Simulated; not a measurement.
# Zr3Ti2N5: a closer look at a trial structure, part 2 of 3

Aim: for this structure of Zr3Ti2N5, see whether it has a gap, which orbitals make up the states near it and how charge is shared, tighten the relaxation and compute its phonons.

DFT PBE, scalar-relativistic, plane waves, PAW.

## Step 4: Relaxing to 0.001 eV/Å, on the response runs' mesh and smearing

input.yaml

```yaml
crystal:
  lattice:
    - [1.5796883801, 0.9120335115, 12.8677111]
    - [-1.5796883801, 0.9120335115, 12.8677111]
    - [0.0, -1.824067023, 12.8677111]
  atoms:
    - { symbol: Zr, position: [0.096427, 0.096427, 0.096427] }
    - { symbol: Zr, position: [0.903573, 0.903573, 0.903573] }
    - { symbol: Zr, position: [0.5, 0.5, 0.5] }
    - { symbol: Ti, position: [0.697135, 0.697135, 0.697135] }
    - { symbol: Ti, position: [0.302865, 0.302865, 0.302865] }
    - { symbol: "N", position: [0.394772, 0.394772, 0.394772] }
    - { symbol: "N", position: [0.0, 0.0, 0.0] }
    - { symbol: "N", position: [0.605228, 0.605228, 0.605228] }
    - { symbol: "N", position: [0.201992, 0.201992, 0.201992] }
    - { symbol: "N", position: [0.798008, 0.798008, 0.798008] }
basis:
  ecutwfc: 420
kpoints:
  mp_grid: { grid: [12, 12, 12] }
hamiltonian:
  xc: pbe
scf:
  occupations: { method: fermi_dirac, width: 0.15 }
output:
  forces: true
  stress: true
  eigenvalues: true
relax:
  adjacent_minimum: "off"
  f_tol: 0.001
  max_steps: 60
  cell: { stress_tol: 0.01 }
```

Launch:

```sh
$ dft run input.yaml --threads 4 --pin off --max-ram 8192MiB --backend cpu --events-out ev --progress --plain --runs-dir out
```

What it wrote:

```text
Warning: RAYON_NUM_THREADS=4 ignored (pool sized by the plan → 4); use --threads N
basis.fft_grid_basis auto: the FFT boxes are laid along the combinations [[1, 0, -1], [0, 1, -1], [0, 0, 1]] of the cell's own vectors, 3.159, 3.159 and 12.996 Å long. The dense box has 24×24×90 points. Along the cell's own vectors, as sized, it would have 90×90×90, 14.06 times as many. Of the 12 symmetry operations that the crystal satisfies within crystal.symmetry.tolerance (time reversal apart; of a slab, those that keep its plane) the dense box along the cell's own vectors carries 12, and the one as laid loses 8 of those. basis.fft_grid_basis: typed keeps the cell's own vectors: state it where this run's energies or levels are differenced outside the engine with another run's, or held beside a run that keeps those vectors.
band count auto-derived: 55 (N_el = 85.0; filled up to band 43; 53 by the electrons, moments and atoms)
Engine: dft, x86_64-unknown-linux-gnu
Pseudopotentials: kind: paw
Pseudopotential: Zr, paw, valence charge 12, recommended cutoff 420 eV (normal), Zr.paw
Pseudopotential: Ti, paw, valence charge 12, recommended cutoff 420 eV (normal), Ti.paw
Pseudopotential: N, paw, valence charge 5, recommended cutoff 420 eV (normal), N.paw
Functional definition: PBE
  parameter kappa = 0.804
  parameter beta = 0.06672455060314922
  exchange = pbe_x(kappa = kappa, mu = beta*pi^2/3)
  correlation = pbe_c(beta = beta)
Crystal: 10 atoms, lattice volume = 111.233 Å³
Basis set: ecut = 420 eV, 2149 PW (Γ), FFT grids on a1−a3, a2−a3, a3, exchange–correlation on 48×48×180 points (8 copies of the dense FFT grid, shifted against one another)
Bands: 55, of which v1, the nominal top of the filled ones, is band 43 counted from 1 (42 counted from 0)
Symmetry: 12 space group operations
Space group: R-3m (ITA 166), of the structure as read, at distance tolerance 4.8e-5 Å
k-points: 189 of 1728
Non-local potential: Zr, projectors of the file, l = 0: 3, l = 1: 2, l = 2: 2, l = 3: 2
Non-local potential: Ti, projectors of the file, l = 0: 3, l = 1: 2, l = 2: 3, l = 3: 1
Non-local potential: N, projectors of the file, l = 0: 2, l = 1: 2, l = 2: 1
PAW form: soft (Blöchl's): semilocal exchange-correlation on the pseudo side does not see the compensation charge
PAW one-centre angular grid: Zr, 590 points (default); XC on 64 Gauss nodes
PAW one-centre angular grid: Ti, 590 points (default); XC on 64 Gauss nodes
PAW one-centre angular grid: N, 110 points (default); XC on 64 Gauss nodes
Initial density: superposition of atomic densities (neutral atoms: chi_scale 0, normalization atom), corrected by the library's trained network
Initial wavefunctions: pseudopotential atomic-orbital guess
Functional: x = pbe(κ = 0.804, μ = 0.2195149727645171), c = pbe(β = 0.06672455060314922)
SCF iter   1: F=—  HF=-19487.828075 eV  |F-HF|=—  |Δ(HF+E_count)|=         —  Δρ=2.13e-3  dr2=1.31e-2  ethr=1.77e-3  ⟨swp⟩=4.2  Hψ=38692  notcnv=0
preconditioner: auto → Kerker (q_TF=auto, 2.609 Å⁻¹)  [metal: Δε(μ)=0.010 eV  Ē_g=8.781 eV  σ=0.150 eV  W_gap=0.02  n_scr=40 (ndim 8)  ℏωp=23.6 eV  f_vac=0.000  D(μ)=3.68/eV (n_scr^D=34)]
SCF iter   2: F=—  HF=-19487.826039 eV  |F-HF|=—  |Δ(HF+E_count)|=   2.04e-3  Δρ=1.21e-3  dr2=8.88e-3  ethr=1.54e-5  ⟨swp⟩=1.6  Hψ=12370  notcnv=0
SCF iter   3: F=—  HF=-19487.825675 eV  |F-HF|=—  |Δ(HF+E_count)|=   3.64e-4  Δρ=3.06e-4  dr2=3.70e-4  ethr=1.04e-5  ⟨swp⟩=1.0  Hψ=10395  notcnv=0
SCF iter   4: F=—  HF=-19487.825643 eV  |F-HF|=—  |Δ(HF+E_count)|=   3.16e-5  Δρ=1.02e-4  dr2=1.00e-4  ethr=4.35e-7  ⟨swp⟩=2.3  Hψ=14283  notcnv=0
SCF iter   5: F=—  HF=-19487.825636 eV  |F-HF|=—  |Δ(HF+E_count)|=   6.89e-6  Δρ=3.83e-5  dr2=6.20e-6  ethr=1.18e-7  ⟨swp⟩=1.1  Hψ=10431  notcnv=0
SCF iter   6: F=—  HF=-19487.825605 eV  |F-HF|=—  |Δ(HF+E_count)|=   3.12e-5  Δρ=1.42e-5  dr2=5.62e-7  ethr=7.30e-9  ⟨swp⟩=2.2  Hψ=13843  notcnv=0
SCF iter   7: F=-19487.825605 eV  HF=-19487.825605 eV  |F-HF|=3.53e-8  |Δ(HF+E_count)|=   4.21e-8  Δρ=3.58e-6  dr2=4.29e-8  ethr=1.18e-10  ⟨swp⟩=5.9  Hψ=36244  notcnv=0
SCF 1 converged in 7 iterations: F = -19487.825605 eV  dr2 = 4.29e-8
relax step   1: F+E_penalty+E_count = -19487.82560519 eV  Δ(F+E_penalty+E_count) = +0.000e0 eV  max|allowed force component| = 2.283e-2 eV/Å  Δτ_max = 0.0000 Å  P = +0.258 GPa  Ω = 111.233 Å³  (7 SCF iters, dr2 threshold 1.00e-7 eV, accepted)
Crystal: 10 atoms, lattice volume = 111.370 Å³
Initial density: handed on by an earlier stage of this run
Initial wavefunctions: those handed on with the density
iter 1 solved again at ethr=2.06e-7 eV; its pass at ethr=3.10e-3 eV (dr2=1.75e-4 eV) is discarded
SCF iter   1: F=—  HF=-19487.825433 eV  |F-HF|=—  |Δ(HF+E_count)|=         —  Δρ=2.53e-4  dr2=1.72e-4  ethr=2.06e-7  ⟨swp⟩=1.3  Hψ=37947  notcnv=0
preconditioner: auto → Kerker (q_TF=auto, 2.608 Å⁻¹)  [metal: Δε(μ)=0.008 eV  Ē_g=8.765 eV  σ=0.150 eV  W_gap=0.01  n_scr=40 (ndim 8)  ℏωp=23.6 eV  f_vac=0.000  D(μ)=3.69/eV (n_scr^D=34)]
SCF iter   2: F=—  HF=-19487.825390 eV  |F-HF|=—  |Δ(HF+E_count)|=   4.29e-5  Δρ=1.07e-4  dr2=5.68e-5  ethr=2.02e-7  ⟨swp⟩=1.0  Hψ=10400  notcnv=0
SCF iter   3: F=—  HF=-19487.825385 eV  |F-HF|=—  |Δ(HF+E_count)|=   4.37e-6  Δρ=2.41e-5  dr2=5.48e-6  ethr=6.68e-8  ⟨swp⟩=1.0  Hψ=10414  notcnv=0
SCF iter   4: F=—  HF=-19487.825385 eV  |F-HF|=—  |Δ(HF+E_count)|=   4.55e-7  Δρ=7.86e-6  dr2=1.78e-7  ethr=6.44e-9  ⟨swp⟩=1.5  Hψ=10655  notcnv=0
iter 5 did not close the SCF: its close was put off for the readings that it lacked (scf_convergence_deferred on its scf_iter line)
SCF iter   5: F=-19487.825385 eV  HF=-19487.825385 eV  |F-HF|=1.30e-8  |Δ(HF+E_count)|=   3.01e-8  Δρ=2.75e-6  dr2=1.65e-8  ethr=2.10e-10  ⟨swp⟩=2.0  Hψ=13454  notcnv=0
SCF iter   6: F=-19487.825385 eV  HF=-19487.825385 eV  |F-HF|=2.91e-10  |Δ(HF+E_count)|=   2.94e-9  Δρ=6.85e-7  dr2=6.39e-10  ethr=1.94e-11  ⟨swp⟩=2.2  Hψ=28766  notcnv=0
SCF 2 converged in 6 iterations: F = -19487.825385 eV  dr2 = 6.39e-10
relax step   2: F+E_penalty+E_count = -19487.82538490 eV  Δ(F+E_penalty+E_count) = +2.203e-4 eV  max|allowed force component| = 1.055e-2 eV/Å  Δτ_max = 0.0012 Å  P = -0.056 GPa  Ω = 111.370 Å³  energy of the carried Pulay correction = -3.473e-4 eV  (6 SCF iters, dr2 threshold 1.75e-7 eV, accepted)
Crystal: 10 atoms, lattice volume = 111.350 Å³
iter 1 solved again at ethr=1.00e-7 eV; its pass at ethr=3.10e-3 eV (dr2=8.51e-5 eV) is discarded
SCF iter   1: F=—  HF=-19487.825479 eV  |F-HF|=—  |Δ(HF+E_count)|=         —  Δρ=1.05e-4  dr2=8.44e-5  ethr=1.00e-7  ⟨swp⟩=1.0  Hψ=37223  notcnv=0
preconditioner: auto → Kerker (q_TF=auto, 2.608 Å⁻¹)  [metal: Δε(μ)=0.009 eV  Ē_g=8.768 eV  σ=0.150 eV  W_gap=0.02  n_scr=40 (ndim 8)  ℏωp=23.6 eV  f_vac=0.000  D(μ)=3.69/eV (n_scr^D=34)]
SCF iter   2: F=—  HF=-19487.825452 eV  |F-HF|=—  |Δ(HF+E_count)|=   2.72e-5  Δρ=5.46e-5  dr2=3.45e-5  ethr=9.93e-8  ⟨swp⟩=1.0  Hψ=10395  notcnv=0
SCF iter   3: F=—  HF=-19487.825448 eV  |F-HF|=—  |Δ(HF+E_count)|=   3.84e-6  Δρ=1.07e-5  dr2=1.15e-6  ethr=4.06e-8  ⟨swp⟩=1.0  Hψ=10399  notcnv=0
SCF iter   4: F=—  HF=-19487.825446 eV  |F-HF|=—  |Δ(HF+E_count)|=   1.45e-6  Δρ=4.38e-6  dr2=4.41e-8  ethr=1.35e-9  ⟨swp⟩=1.7  Hψ=10769  notcnv=0
iter 5 did not close the SCF: its close was put off for the readings that it lacked (scf_convergence_deferred on its scf_iter line)
SCF iter   5: F=-19487.825446 eV  HF=-19487.825446 eV  |F-HF|=1.04e-9  |Δ(HF+E_count)|=   7.36e-9  Δρ=1.12e-6  dr2=1.87e-9  ethr=5.19e-11  ⟨swp⟩=2.0  Hψ=13503  notcnv=0
SCF iter   6: F=-19487.825446 eV  HF=-19487.825446 eV  |F-HF|=1.06e-10  |Δ(HF+E_count)|=  2.51e-10  Δρ=3.27e-7  dr2=1.76e-10  ethr=2.20e-12  ⟨swp⟩=2.1  Hψ=34063  notcnv=0
SCF 3 converged in 6 iterations: F = -19487.825446 eV  dr2 = 1.76e-10
relax step   3: F+E_penalty+E_count = -19487.82544633 eV  Δ(F+E_penalty+E_count) = -6.143e-5 eV  max|allowed force component| = 3.869e-3 eV/Å  Δτ_max = 0.0006 Å  P = -0.008 GPa  Ω = 111.350 Å³  energy of the carried Pulay correction = -2.967e-4 eV  (6 SCF iters, dr2 threshold 1.16e-8 eV, accepted)
[... 10 lines left out ...]
relax step   4: F+E_penalty+E_count = -19487.82545933 eV  Δ(F+E_penalty+E_count) = -1.300e-5 eV  max|allowed force component| = 3.985e-3 eV/Å  Δτ_max = 0.0006 Å  P = -0.004 GPa  Ω = 111.346 Å³  energy of the carried Pulay correction = -2.865e-4 eV  (6 SCF iters, dr2 threshold 9.35e-10 eV, accepted)
[... 11 lines left out ...]
relax step   5: F+E_penalty+E_count = -19487.82547037 eV  Δ(F+E_penalty+E_count) = -1.104e-5 eV  max|allowed force component| = 1.779e-3 eV/Å  Δτ_max = 0.0003 Å  P = +0.008 GPa  Ω = 111.341 Å³  energy of the carried Pulay correction = -2.754e-4 eV  (6 SCF iters, dr2 threshold 9.93e-10 eV, rejected (line search))
[... 10 lines left out ...]
relax step   6: F+E_penalty+E_count = -19487.82546383 eV  Δ(F+E_penalty+E_count) = -4.508e-6 eV  max|allowed force component| = 1.890e-4 eV/Å  Δτ_max = 0.0002 Å  P = -0.000 GPa  Ω = 111.345 Å³  energy of the carried Pulay correction = -2.837e-4 eV  (7 SCF iters, accepted)
Initial wavefunctions: pseudopotential atomic-orbital guess (no wavefunctions were taken with the density)
iter 1 solved again at ethr=3.34e-7 eV; its pass at ethr=3.10e-3 eV (dr2=2.84e-4 eV) is discarded
SCF iter   1: F=—  HF=-19487.825768 eV  |F-HF|=—  |Δ(HF+E_count)|=         —  Δρ=2.48e-5  dr2=1.86e-8  ethr=3.34e-7  ⟨swp⟩=2.9  Hψ=60989  notcnv=0
eigensolver tolerance schedule: the retry pair's looser diagonalisation over-reported the residual by 15220.34 of it (diagonalisation noise at an unbounded share of the residual, at the tolerance the schedule requests for it); recorded, not acted on — ethr = c·dr2/N_el stays at c = 1.0e-1
SCF iter   2: F=—  HF=-19487.825743 eV  |F-HF|=—  |Δ(HF+E_count)|=   2.51e-5  Δρ=1.26e-5  dr2=4.61e-9  ethr=2.19e-11  ⟨swp⟩=3.1  Hψ=22734  notcnv=0
SCF iter   3: F=—  HF=-19487.825743 eV  |F-HF|=—  |Δ(HF+E_count)|=   5.66e-7  Δρ=1.25e-6  dr2=1.35e-10  ethr=5.42e-12  ⟨swp⟩=2.8  Hψ=18395  notcnv=0
SCF iter   4: F=—  HF=-19487.825743 eV  |F-HF|=—  |Δ(HF+E_count)|=   4.98e-9  Δρ=1.81e-7  dr2=1.29e-11  ethr=1.00e-12  ⟨swp⟩=1.0  Hψ=10395  notcnv=0
iter 5 did not close the SCF: its close was put off for the readings that it lacked (scf_convergence_deferred on its scf_iter line)
SCF iter   5: F=-19487.825743 eV  HF=-19487.825743 eV  |F-HF|=3.64e-12  |Δ(HF+E_count)|=  2.55e-11  Δρ=4.42e-8  dr2=1.18e-12  ethr=1.00e-12  ⟨swp⟩=1.0  Hψ=10395  notcnv=0
iter 6 did not close the SCF: its close was put off for the readings that it lacked (scf_convergence_deferred on its scf_iter line)
SCF iter   6: F=-19487.825743 eV  HF=-19487.825743 eV  |F-HF|=3.64e-12  |Δ(HF+E_count)|=    0.00e0  Δρ=8.67e-9  dr2=5.77e-14  ethr=1.00e-12  ⟨swp⟩=1.0  Hψ=10395  notcnv=0
iter 7 did not close the SCF: its close was put off for the readings that it lacked (scf_convergence_deferred on its scf_iter line)
SCF iter   7: F=-19487.825743 eV  HF=-19487.825743 eV  |F-HF|=0.00e0  |Δ(HF+E_count)|=  3.64e-12  Δρ=2.44e-9  dr2=8.53e-15  ethr=1.00e-12  ⟨swp⟩=1.0  Hψ=10395  notcnv=0
iter 8 did not close the SCF: its close was put off for the readings that it lacked (scf_convergence_deferred on its scf_iter line)
SCF iter   8: F=-19487.825743 eV  HF=-19487.825743 eV  |F-HF|=0.00e0  |Δ(HF+E_count)|=    0.00e0  Δρ=5.15e-10  dr2=5.13e-16  ethr=1.00e-12  ⟨swp⟩=1.0  Hψ=10395  notcnv=0
SCF iter   9: F=-19487.825743 eV  HF=-19487.825743 eV  |F-HF|=3.64e-12  |Δ(HF+E_count)|=  7.28e-12  Δρ=2.77e-10  dr2=1.27e-16  ethr=1.00e-12  ⟨swp⟩=2.3  Hψ=23748  notcnv=0
SCF 7 converged in 9 iterations: F = -19487.825743 eV  dr2 = 1.27e-16
relax step   7: F+E_penalty+E_count = -19487.82574308 eV  Δ(F+E_penalty+E_count) = -2.792e-4 eV  max|allowed force component| = 1.944e-4 eV/Å  Δτ_max = 0.0000 Å  P = +0.003 GPa  Ω = 111.345 Å³  stress off target by 5.74e-3 GPa  SCF on the basis re-selected at this cell (its energy is not comparable with the rows above)  (9 SCF iters)
basis re-selected at this cell: Δ(F+E_penalty+E_count) = -2.792e-4 eV, ΔP = +0.004 GPa vs the last step (what re-selecting the basis moved, of the pressure what is left beyond the Pulay correction that the steps carried, after the strain that the cell walked since its last selection, with what the two solves' SCF thresholds leave and, on support functions, any second-order correction that the steps lacked; it is no measure of the basis error at this ecutwfc). This SCF's stress stands 5.74e-3 GPa from its target on what of the cell is left free (relax.cell.stress_tol is 1.00e-2 GPa) and its largest allowed force component is 1.94e-4 eV/Å (relax.f_tol is 1.00e-3 eV/Å): within both
SCF converged after 9 iterations
Free energy (F): -19487.825743 eV
Harris-Foulkes:  -19487.825743 eV  (|F-HF|=3.64e-12)
Internal energy: -19487.549386 eV  (E = F + TS)
E sigma→0 (E₀):  -19487.687565 eV
Entropy (-TS):   -0.276357 eV (-27.636 meV/atom)
Fermi energy:    17.281506 eV
--- Per-component energies (eV) ---
  E_band       = -271.391350
  E_kinetic    = 2213.492831
  E_local      = -3665.890131  (includes V_loc(G=0)·N_el)
  E_nonlocal   = 472.354636
  E_hartree    = 1297.256489
  E_xc         = -991.878187
  E_vxc        = -1214.397398  (∫ρ·V_xc dr)
  E_paw        = -11588.877537  (= ΣΔE_a)
  E_vpaw       = -671.465008  (= ΣTr[D̂ρ^β])
  E_aug_tail   = 0.000743  (compensation charges beyond the density's cutoff)
  E_ewald      = -7224.008230
  E_smearing   = -0.276357  (= −TS)
  E_closure    = 0.000000  (closes the sum)
  Σ components = -19487.825743   (vs F -19487.825743, Δ=0.00e0)
--- Forces (eV/Å), atoms counted from 1 ---
  atom   1  Zr    -0.00000000     0.00000000     0.00019437
  atom   2  Zr     0.00000000    -0.00000000    -0.00019437
  atom   3  Zr     0.00000000    -0.00000000    -0.00000000
  atom   4  Ti    -0.00000000     0.00000000     0.00002344
  atom   5  Ti     0.00000000    -0.00000000    -0.00002344
  atom   6  N     -0.00000000     0.00000000     0.00002753
  atom   7  N      0.00000000     0.00000000    -0.00000000
  atom   8  N      0.00000000    -0.00000000    -0.00002753
  atom   9  N     -0.00000000    -0.00000000     0.00011737
  atom  10  N      0.00000000     0.00000000    -0.00011737
  max |Σ_I F_I| component: 1.45e-19 eV/Å
--- Stress (GPa, compression-positive) ---
        0.005744       0.000000       0.000000
        0.000000       0.005744       0.000000
        0.000000       0.000000      -0.001194
  P = ⅓ Tr σ = 0.0034 GPa (0.034 kbar)
--- Band table (eV; the first three rows and the last of 189) ---
  k-point 0: bands = ["-40.5748", "-40.5255", "-32.2126", "-32.1702", "-32.1184", "-17.0162", "-16.7281", "-16.7003", "-16.7003", "-16.6625", "-16.6625", "-10.9003", "-10.5032", "-10.0638", "-9.8549", "-9.8549", "-9.8319", "-9.8319", "-9.8027", "-9.8027", "0.7938", "1.5415", "1.5532", "2.8597", "2.9133", "9.9650", "10.0713", "11.9598", "11.9598", "11.9608", "11.9608", "12.5491", "12.5765", "13.3186", "13.3186", "13.3446", "13.3446", "14.9226", "14.9226", "15.0176", "16.7354", "16.7354", "16.7802", "17.5615", "17.6629", "17.6629", "17.6708", "17.7734", "17.7734", "18.4924", "18.4924", "19.1154", "19.1628", "19.1628", "19.4588"]
  k-point 1: bands = ["-40.5718", "-40.5240", "-32.2029", "-32.1619", "-32.1114", "-17.0092", "-16.7493", "-16.7070", "-16.7000", "-16.6802", "-16.6644", "-10.8725", "-10.4924", "-10.0744", "-9.9256", "-9.8979", "-9.8774", "-9.8708", "-9.8471", "-9.8106", "0.9110", "1.5915", "1.6455", "2.8101", "2.8484", "10.0873", "10.1660", "11.9174", "11.9299", "12.1090", "12.1165", "12.1511", "12.3713", "13.0853", "13.2780", "13.5300", "13.5977", "14.2746", "14.6309", "14.6730", "16.7239", "16.8516", "16.9790", "17.1952", "17.5536", "17.5725", "18.1515", "18.1987", "18.2600", "18.5548", "18.7142", "18.8834", "19.0318", "19.1358", "19.8328"]
  k-point 2: bands = ["-40.5635", "-40.5201", "-32.1759", "-32.1389", "-32.0927", "-16.9910", "-16.8044", "-16.7309", "-16.7242", "-16.6983", "-16.6707", "-10.7961", "-10.4766", "-10.1793", "-10.1140", "-10.0516", "-9.9810", "-9.9331", "-9.8885", "-9.8374", "1.2237", "1.7877", "1.8197", "2.6412", "2.7168", "10.3731", "10.4928", "11.5088", "11.8557", "11.9868", "12.0309", "12.3629", "12.3994", "12.7631", "12.9350", "13.4329", "13.5653", "13.7160", "14.0459", "14.0752", "16.0164", "16.7738", "17.3467", "17.6396", "17.7381", "17.8210", "17.9364", "18.5785", "18.6145", "18.8394", "18.9469", "19.1106", "19.5340", "19.5375", "19.8062"]
  k-point 188: bands = ["-40.5748", "-40.5255", "-32.2126", "-32.1702", "-32.1184", "-17.0162", "-16.7281", "-16.7003", "-16.7003", "-16.6625", "-16.6625", "-10.9009", "-10.5020", "-10.0645", "-9.8549", "-9.8549", "-9.8319", "-9.8319", "-9.8027", "-9.8027", "0.9414", "1.0636", "2.2282", "2.2772", "3.1536", "9.6033", "11.0962", "11.1044", "11.7769", "11.7769", "12.4856", "12.4856", "12.5073", "12.5073", "13.9078", "14.2075", "14.2075", "14.3344", "14.4492", "14.4492", "16.8238", "16.8238", "17.0431", "17.2272", "17.3516", "17.3516", "18.2130", "18.3428", "18.3428", "18.3639", "18.5721", "18.5721", "19.0301", "19.0301", "19.5883"]
--- Relaxed structure (6 steps of the walk, 5 accepted, 1 SCFs on fresh bases) ---
  F+E_penalty+E_count = -19487.82574308 eV   max|allowed force component| = 1.944e-4 eV/Å   (the final SCF, on the basis selected at the relaxed cell)
  cell:  # Å, volume = 111.3448 Å³
    - [1.5801606710267138, 0.9123061887801286, 12.872907949185285]
    - [-1.5801606710267138, 0.9123061887801286, 12.872907949185285]
    - [2.7811220368324644e-32, -1.8246123775602623, 12.872907949185285]
  atoms:
    - { symbol: Zr, position: [0.09644105989984696, 0.09644105989984696, 0.09644105989984697] }
    - { symbol: Zr, position: [0.9035589401001528, 0.9035589401001528, 0.9035589401001528] }
    - { symbol: Zr, position: [0.5, 0.5, 0.5] }
    - { symbol: Ti, position: [0.697187956510145, 0.697187956510145, 0.6971879565101451] }
    - { symbol: Ti, position: [0.3028120434898549, 0.3028120434898549, 0.3028120434898549] }
    - { symbol: N, position: [0.39478389552053744, 0.39478389552053744, 0.39478389552053744] }
    - { symbol: N, position: [2.66815663862507e-21, 2.668156638625074e-21, 2.6681566386250408e-21] }
    - { symbol: N, position: [0.6052161044794624, 0.6052161044794624, 0.6052161044794624] }
    - { symbol: N, position: [0.20196320543903024, 0.20196320543903024, 0.20196320543903024] }
    - { symbol: N, position: [0.7980367945609695, 0.7980367945609695, 0.7980367945609695] }
```

Run time: 1.9 min. Hardware: 4 threads of Intel Xeon Platinum 8375C at 2.90GHz (Ice Lake), shared host; peak memory 1.2 GiB.

Relaxation path:

| step | energy from step 1 (eV/cell) | largest force component (eV/Å) | pressure (GPa) | volume (Å³) |
| --- | --- | --- | --- | --- |
| 1 | 0.0000 | 0.0228 | 0.26 | 111.23 |
| 2 | 0.0002 | 0.0105 | -0.06 | 111.37 |
| 3 | 0.0002 | 0.0039 | -0.01 | 111.35 |
| 4 | 0.0001 | 0.0040 | 0.00 | 111.35 |
| 5 | 0.0001 | 0.0018 | 0.01 | 111.34 |
| 6 | 0.0001 | 0.0002 | 0.00 | 111.34 |
| 7 | -0.0001 | 0.0002 | 0.00 | 111.34 |

Step 1 is the start. Step 7 repeats the geometry before it on a plane-wave basis chosen anew for that cell, so its energy need not be comparable with the rows above. Step 5 was tried and not accepted.

Lengths and angles in the start's conventional setting:

|  | before | after | change |
| --- | --- | --- | --- |
| a (Å) | 3.159 | 3.160 | 0.0 % |
| b (Å) | 3.159 | 3.160 | 0.0 % |
| c (Å) | 38.603 | 38.619 | 0.0 % |
| volume (Å³/atom) | 11.12 | 11.13 | +0.1 % |
| shortest distance (Å) | 2.170 | 2.172 | +0.1 % |
| space group (0.01 Å) | R-3m | R-3m | same |

Forces and stress were held to the start's 12 operations: a distortion of lower symmetry was not tested.

(Part 2 of 3 ends here.)
